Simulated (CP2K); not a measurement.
**CHFSSe (SMILES FC(S)=[Se]): GFN1-xTB**

Aim: the vertical electron affinity of CHFSSe at GFN1-xTB, from 2 runs. 

Program for the calculation: CP2K 2026.2.

2 further runs of the same task are left out: 2 that didn't finish.

### Step 1. The system as given

CHFSSe: 5 atoms, total charge 0, spin state singlet. As SMILES, `FC(S)=[Se]`. The shape is that of a PBE0-D4/def2-TZVP optimisation. This is one conformer, not always the lowest.

Bond lengths: F1–C2 1.328 Å, C2–S3 1.723 Å, C2–Se4 1.755 Å, S3–H5 1.348 Å. Angles: F1–C2–S3 113.2°, F1–C2–Se4 122.6°, S3–C2–Se4 124.2°, C2–S3–H5 96.8°.

### Step 2. Energy and forces at GFN1-xTB

File molecule.xyz:

```xyz
5

F     -0.791900    -0.414900     1.031800
C     -0.378600    -0.195700    -0.210600
S      1.175500     0.544300    -0.288500
Se    -1.337600    -0.625700    -1.615500
H      1.382600     0.618400     1.041400
```

File cp2k_ase.py:

```python
import numpy as np
from ase.io import read
from ase.calculators.cp2k import CP2K

atoms = read("molecule.xyz")
atoms.set_cell([18.7, 17.2, 18.7])
atoms.center()
cp2k_input = """
&FORCE_EVAL
   METHOD Quickstep
   &DFT
      CHARGE 0
      MULTIPLICITY 1
      &QS
         METHOD XTB
         EPS_DEFAULT 1.0E-10
         &XTB
            GFN_TYPE TBLITE
            &TBLITE
               METHOD GFN1
            &END TBLITE
            CHECK_ATOMIC_CHARGES F
         &END XTB
      &END QS
      &POISSON
         PERIODIC NONE
         POISSON_SOLVER ANALYTIC
      &END POISSON
      &SCF
         SCF_GUESS ATOMIC
         EPS_SCF 1.0E-07
         MAX_SCF 150
         ADDED_MOS 2
         &DIAGONALIZATION
            ALGORITHM STANDARD
         &END DIAGONALIZATION
         &MIXING
            METHOD DIRECT_P_MIXING
            ALPHA 0.4
         &END MIXING
         &SMEAR ON
            METHOD FERMI_DIRAC
            ELECTRONIC_TEMPERATURE [K] 300
         &END SMEAR
      &END SCF
      &PRINT
         &MOMENTS
            PERIODIC F
            REFERENCE COM
            MAX_MOMENT 1
         &END MOMENTS
         &MO ON
            ENERGIES T
            OCCUPATION_NUMBERS T
            NDIGITS 6
            &EACH
               QS_SCF 0
            &END EACH
            ADD_LAST NUMERIC
         &END MO
         &HIRSHFELD OFF
         &END HIRSHFELD
      &END PRINT
   &END DFT
   &SUBSYS
   &END SUBSYS
&END FORCE_EVAL
"""
calculator = CP2K(command="cp2k.psmp -s", label="molecule", inp=cp2k_input, basis_set=None, basis_set_file=None, potential_file=None, pseudo_potential=None, xc=None, cutoff=None, max_scf=None, charge=None, uks=False,
            force_eval_method=None, print_level="LOW", poisson_solver=None, stress_tensor=False)
atoms.calc = calculator
print("E / eV:", round(atoms.get_potential_energy(), 6))
forces = atoms.get_forces()
print(np.array2string(forces, precision=5, suppress_small=True))
print("largest force / (eV/A): %.4f" % np.linalg.norm(forces, axis=1).max())
```

On the command line:

```console
OMP_NUM_THREADS=1 python cp2k_ase.py
```

Output:

```text
E / eV: -402.695552
[[ 0.03324  0.01144  0.23842]
 [-0.09471 -0.03158 -0.73293]
 [ 0.0657   0.01773  0.73829]
 [ 0.01263  0.0018   0.22872]
 [-0.01687  0.00061 -0.4725 ]]
largest force / (eV/A): 0.7414
```

molecule.out:

```text
CP2K| version string:                                       CP2K version 2026.2
 CP2K| Input file name                                              molecule.inp

 GLOBAL| Basis set file name                                           BASIS_SET
 GLOBAL| Potential file name                                           POTENTIAL
 GLOBAL| Coordinate file name                                      __STD_INPUT__
 GLOBAL| Method name                                                        CP2K
 GLOBAL| Project name                                                   molecule
 GLOBAL| Run type                                                   ENERGY_FORCE
 GLOBAL| FFT library                                                       FFTW3
 GLOBAL| Diagonalization library                                       ScaLAPACK
 GLOBAL| Global print level                                                  LOW
 GLOBAL| Total number of message passing processes                             1
 GLOBAL| Number of threads for this process                                    1
 GLOBAL| CPU model name           Intel(R) Xeon(R) Platinum 8259CL CPU @ 2.50GHz

 GENERATE|  Preliminary Number of Bonds generated:                             0
 GENERATE|  Achieved consistency in connectivity generation.

[... 6 lines left out ...]
 *** WARNING in qs_kind_types.F:2330 :: Information provided in the input ***
[... 65 lines left out ...]
  Step     Update method      Time    Convergence         Total energy    Change
[... 18 lines left out ...]
  Repulsive potential energy:                                   0.05206053260436
[... 2 lines left out ...]
  Non-self consistent dispersion energy:                       -0.00169383267726
[... 4 lines left out ...]
  Total energy:                                               -14.79878986953998
[... 3 lines left out ...]
 TB_DIPOLE| Ref. Point [Bohr]      16.48865097      15.70946847      16.64340176
[... 2 lines left out ...]
 TB_DIPOLE| Derivative [a.u.]       0.00000000       0.00000000       0.00000000
[... 39 lines left out ...]
 -------------------------------------------------------------------------------
```

Wall time 2.2 s (1 thread of Intel Xeon Platinum 8259CL at 2.50GHz (Skylake/Cascade Lake), shared host); peak memory 0.19 GiB.

### Step 3. The doublet anion, same level

molecule.xyz is that of step 2.

File calc.py:

```python
import numpy as np
from ase.io import read
from ase.calculators.cp2k import CP2K

atoms = read("molecule.xyz")
atoms.set_cell([18.7, 17.2, 18.7])
atoms.center()
template = """
&FORCE_EVAL
  METHOD QUICKSTEP
  &DFT
    CHARGE -1
    MULTIPLICITY 2
    UNRESTRICTED_KOHN_SHAM T
    &QS
      METHOD XTB
      EPS_DEFAULT 1.0E-10
      &XTB
        GFN_TYPE TBLITE
        &TBLITE
          METHOD GFN1
        &END TBLITE
        CHECK_ATOMIC_CHARGES F
      &END XTB
    &END QS
    &POISSON
      PERIODIC NONE
      POISSON_SOLVER ANALYTIC
    &END POISSON
    &SCF
      SCF_GUESS ATOMIC
      EPS_SCF 1.0E-07
      MAX_SCF 150
      ADDED_MOS 4
      &DIAGONALIZATION
        ALGORITHM STANDARD
      &END DIAGONALIZATION
      &MIXING
        METHOD DIRECT_P_MIXING
        ALPHA 0.4
      &END MIXING
      &SMEAR ON
        METHOD FERMI_DIRAC
        ELECTRONIC_TEMPERATURE [K] 300
      &END SMEAR
    &END SCF
    &PRINT
      &MOMENTS
        PERIODIC F
        REFERENCE COM
        MAX_MOMENT 1
      &END MOMENTS
      &MO ON
        ENERGIES T
        OCCUPATION_NUMBERS T
        NDIGITS 6
        &EACH
          QS_SCF 0
        &END EACH
        ADD_LAST NUMERIC
      &END MO
      &HIRSHFELD OFF
      &END HIRSHFELD
    &END PRINT
  &END DFT
  &SUBSYS
  &END SUBSYS
&END FORCE_EVAL
"""
calc = CP2K(command="cp2k.psmp -s", label="qs", inp=template, basis_set=None, basis_set_file=None, potential_file=None, pseudo_potential=None, xc=None, cutoff=None, max_scf=None, charge=None, uks=False,
            force_eval_method=None, print_level="LOW", poisson_solver=None, stress_tensor=False)
atoms.calc = calc
print("E / eV:", round(atoms.get_potential_energy(), 6))
forces = atoms.get_forces()
print(np.array2string(forces, precision=5, suppress_small=True))
print("largest force / (eV/A): %.4f" % np.linalg.norm(forces, axis=1).max())
```

On the command line:

```console
OMP_NUM_THREADS=1 python calc.py
```

Output:

```text
E / eV: -406.922815
[[-0.79021 -0.43059  3.00111]
 [ 0.6157   0.31576 -1.26063]
 [ 1.45632  0.68506  0.38343]
 [-1.34151 -0.60216 -1.92975]
 [ 0.0597   0.03193 -0.19415]]
largest force / (eV/A): 3.1331
```

qs.out:

```text
CP2K| version string:                                       CP2K version 2026.2
 CP2K| Input file name                                                    qs.inp

 GLOBAL| Basis set file name                                           BASIS_SET
 GLOBAL| Potential file name                                           POTENTIAL
 GLOBAL| Coordinate file name                                      __STD_INPUT__
 GLOBAL| Method name                                                        CP2K
 GLOBAL| Project name                                                         qs
 GLOBAL| Run type                                                   ENERGY_FORCE
 GLOBAL| FFT library                                                       FFTW3
 GLOBAL| Diagonalization library                                       ScaLAPACK
 GLOBAL| Global print level                                                  LOW
 GLOBAL| Total number of message passing processes                             1
 GLOBAL| Number of threads for this process                                    1
 GLOBAL| CPU model name           Intel(R) Xeon(R) Platinum 8259CL CPU @ 2.50GHz

 GENERATE|  Preliminary Number of Bonds generated:                             0
 GENERATE|  Achieved consistency in connectivity generation.

[... 6 lines left out ...]
 *** WARNING in qs_kind_types.F:2330 :: Information provided in the input ***
[... 73 lines left out ...]
  Step     Update method      Time    Convergence         Total energy    Change
[... 18 lines left out ...]
  Repulsive potential energy:                                   0.05206053260436
[... 2 lines left out ...]
  Non-self consistent dispersion energy:                       -0.00169383267726
[... 4 lines left out ...]
  Total energy:                                               -14.95413893067679
[... 3 lines left out ...]
 TB_DIPOLE| Ref. Point [Bohr]      16.48865097      15.70946847      16.64340176
[... 2 lines left out ...]
 TB_DIPOLE| Derivative [a.u.]       0.00000000       0.00000000       0.00000000
[... 49 lines left out ...]
 -------------------------------------------------------------------------------
```

Wall time 2.3 s (1 thread of Intel Xeon Platinum 8259CL at 2.50GHz (Skylake/Cascade Lake), shared host); peak memory 0.19 GiB.

### Step 4. Results

At GFN1-xTB:

```
                                                 quantity         value
                             singlet CHFSSe: total energy  -14.79879 Eh
singlet CHFSSe: dipole moment (from atomic charges alone)        1.33 D
                              singlet CHFSSe: HOMO energy     -10.30 eV
                              singlet CHFSSe: LUMO energy      -8.09 eV
                            singlet CHFSSe: HOMO–LUMO gap       2.20 eV
                              doublet anion: total energy  -14.95414 Eh
        doublet anion: HOMO energy (highest over α and β)      -0.46 eV
         doublet anion: LUMO energy (lowest over α and β)      -0.01 eV
        vertical electron affinity (to the doublet anion)      4.227 eV
```

At fixed nuclei the extra electron is bound by 4.23 eV (408 kJ/mol). A minimal valence basis can't be trusted even for the sign of an electron affinity. No empirical shift is applied, and without it xTB methods put this difference several eV too high. The dipole (singlet CHFSSe) comes from point charges on the atoms alone, without atomic dipoles, so it is partial.
